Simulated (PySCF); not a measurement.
# C5H6N2 (dimethylmalononitrile): levels of theory compared

Aim: a comparison of 6 runs (BLYP/6-31G*, PBE/6-31G*, SVWN5/6-31G*, TPSS/6-31G*, r2SCAN/6-31G*, CCSD(T)/6-31G*) of C5H6N2 (dimethylmalononitrile). The job is set up through a Python script.

The calculation is run with PySCF 2.14.0.

2 further runs of the same task are left out: 2 set aside as unsound or not needed.

### 1 Starting point

The species is C5H6N2 (13 atoms), meant as a singlet with charge 0. SMILES: `CC(C)(C#N)C#N`. The coordinates come from a GFN2-xTB relaxation.

Bond lengths: C1–C2 1.538 Å, C2–C3 1.538 Å, C2–C4 1.455 Å, C4–N5 1.142 Å, C2–C6 1.454 Å, C6–N7 1.142 Å, C1–H8 1.088 Å, C1–H9 1.088 Å, C1–H10 1.089 Å, C3–H11 1.088 Å, C3–H12 1.088 Å, C3–H13 1.088 Å. Some angles: C1–C2–C3 111.7°, C1–C2–C4 109.4°, C1–C2–C6 109.4°, C3–C2–C4 109.3°, C3–C2–C6 109.5°, C4–C2–C6 107.4°, C2–C4–N5 179.1°, C2–C6–N7 179.0°, C2–C1–H8 109.8°, C2–C1–H9 109.8°.

### 2 The energy at BLYP/6-31G(d) (spherical functions) (run 1)

Contents of input.py:

```python
from pyscf import gto, dft

molecule = gto.M(
    atom=[
    ('C', (-0.887080, 0.040720, 1.091850)),
    ('C', (0.010640, 0.219260, -0.143650)),
    ('C', (0.842310, -1.041980, -0.430800)),
    ('C', (-0.815580, 0.523110, -1.301740)),
    ('N', (-1.471360, 0.746170, -2.209210)),
    ('C', (0.900400, 1.349730, 0.065570)),
    ('N', (1.605700, 2.229090, 0.246740)),
    ('H', (-1.573800, -0.788180, 0.931770)),
    ('H', (-0.273740, -0.170400, 1.965480)),
    ('H', (-1.466300, 0.942930, 1.280300)),
    ('H', (0.179670, -1.885460, -0.613700)),
    ('H', (1.476700, -1.268640, 0.423690)),
    ('H', (1.472430, -0.896350, -1.306280)),
],
    basis='6-31g*',
    verbose=3,
    max_memory=1860,
    spin=0,
)

mf = dft.RKS(molecule)
mf.xc = 'blyp'
mf.conv_tol = 1e-10
mf.grids.level = 5
mf.kernel()
if not mf.converged:
    mf = mf.newton().run(mf.mo_coeff, mf.mo_occ)

e_final = mf.e_tot
print('Final energy', e_final)
```

Started as:

```sh
$ OMP_NUM_THREADS=1 python input.py
```

What it wrote:

```text
converged SCF energy = -303.4747221856
Final energy -303.47472218559983
```

It took 74 s on 1 thread of Intel Xeon at 2.50GHz (Skylake/Cascade Lake), shared host; peak memory 0.6 GiB.

### 3 The energy at PBE/6-31G(d) (spherical functions) (run 2)

Contents of input.py:

```python
# CC(C)(C#N)C#N
from pyscf import gto, dft

mol = gto.M(
    atom='''
C     -0.887080     0.040720     1.091850
C      0.010640     0.219260    -0.143650
C      0.842310    -1.041980    -0.430800
C     -0.815580     0.523110    -1.301740
N     -1.471360     0.746170    -2.209210
C      0.900400     1.349730     0.065570
N      1.605700     2.229090     0.246740
H     -1.573800    -0.788180     0.931770
H     -0.273740    -0.170400     1.965480
H     -1.466300     0.942930     1.280300
H      0.179670    -1.885460    -0.613700
H      1.476700    -1.268640     0.423690
H      1.472430    -0.896350    -1.306280
''',
    max_memory=1860,
    verbose=3,
    basis='6-31g*',
    charge=0,
)

calc0 = dft.RKS(mol)
calc0.xc = 'pbe'
calc0.conv_tol = 1e-10
calc0.grids.level = 5
calc0.kernel()
if not calc0.converged:
    calc0 = calc0.newton().run(calc0.mo_coeff, calc0.mo_occ)

energy = calc0.e_tot
print('E(%s) = %.9f' % ('PBE', energy))
```

Started as:

```sh
$ OMP_NUM_THREADS=1 python input.py
```

What it wrote:

```text
converged SCF energy = -303.209521732852
E(PBE) = -303.209521733
```

Wall time 71 s (1 thread of Intel Xeon at 2.50GHz (Skylake/Cascade Lake), shared host); peak memory 0.6 GiB.

Runs 3 to 5 aren't shown in full; the table further down has their settings and results.

### 4 The energy at CCSD(T)/6-31G(d) (spherical functions) (run 6)

Contents of mol.xyz:

```xyz
13
C5H6N2
C     -0.887080     0.040720     1.091850
C      0.010640     0.219260    -0.143650
C      0.842310    -1.041980    -0.430800
C     -0.815580     0.523110    -1.301740
N     -1.471360     0.746170    -2.209210
C      0.900400     1.349730     0.065570
N      1.605700     2.229090     0.246740
H     -1.573800    -0.788180     0.931770
H     -0.273740    -0.170400     1.965480
H     -1.466300     0.942930     1.280300
H      0.179670    -1.885460    -0.613700
H      1.476700    -1.268640     0.423690
H      1.472430    -0.896350    -1.306280
```

Contents of input.py:

```python
from pyscf import gto, scf, cc

mol = gto.M(
    atom='mol.xyz',
    basis='6-31g*',
    max_memory=1860,
    verbose=3,
)

hf = scf.RHF(mol)
hf.conv_tol = 1e-10
hf.kernel()
if not hf.converged:
    hf = hf.newton().run(hf.mo_coeff, hf.mo_occ)

mycc = cc.CCSD(hf, frozen=7)
mycc.kernel()
e_t = mycc.ccsd_t()
e_tot = mycc.e_tot + e_t
print(f'total energy: {e_tot:.8f} hartree')
```

Started as:

```sh
$ OMP_NUM_THREADS=1 python input.py
```

What it wrote:

```text
converged SCF energy = -301.714009169683
E(CCSD) = -302.6920435494789  E_corr = -0.9780343797954609
CCSD(T) correction = -0.0377821860597947
total energy: -302.72982574 hartree
```

Wall time 3 min (1 thread of Intel Xeon at 2.50GHz (Skylake/Cascade Lake), shared host); peak memory 1 GiB.

### 5 The series

| run | level | integration grid | frozen core orbitals | energy (Eh) | dipole moment (D) of the reference | HOMO energy (eV) | LUMO energy (eV) | wall time |
| --- | --- | --- | --- | --- | --- | --- | --- | --- |
| 1 | BLYP/6-31G* (spherical functions) | 5 | – | -303.474722 | 4.32 | -7.97 | -0.87 | 74 s |
| 2 | PBE/6-31G* (spherical functions) | 5 | – | -303.209522 | 4.35 | -8.17 | -1.05 | 71 s |
| 3 | SVWN5/6-31G* (spherical functions) | 5 | – | -300.891852 | 4.43 | -8.36 | -1.30 | 45 s |
| 4 | TPSS/6-31G* (spherical functions) | 5 | – | -303.648859 | 4.40 | -8.22 | -0.90 | 1.9 min |
| 5 | r2SCAN/6-31G* (spherical functions) | 5 | – | -303.414356 | 4.52 | -8.55 | -0.93 | 95 s |
| 6 | CCSD(T)/6-31G* (spherical functions) | – | 7 | -302.729826 | 4.77 | -12.78 | 4.12 | 3 min |

### 6 Results

| quantity | value |
| --- | --- |
| run 6: total energy | -302.72983 Eh |
| run 6: dipole moment (Hartree–Fock density) | 4.77 D |
| run 6: HOMO energy (Hartree–Fock orbitals) | -12.78 eV |
| run 6: LUMO energy (Hartree–Fock orbitals) | 4.12 eV |
| run 6: HOMO–LUMO gap (Hartree–Fock orbitals) | 16.90 eV |
| run 6: correlation energy (7 core orbitals frozen) | -1015.8 mEh |
| run 6: (T) correction | -37.78 mEh |
| run 6: T1 diagnostic | 0.012 |

**Reading.** Over runs 1, 2, 3, 4, 5 the dipole moment (its size) runs from 4.32 D (BLYP/6-31G*) to 4.52 D (r2SCAN/6-31G*). Over runs 1, 2, 3, 4, 5 the HOMO–LUMO gap runs from 7.05 eV (SVWN5/6-31G*) to 7.61 eV (r2SCAN/6-31G*). Totals of different functionals can't be ranked against each other. All runs together took 9.7 min, the longest 3 min.
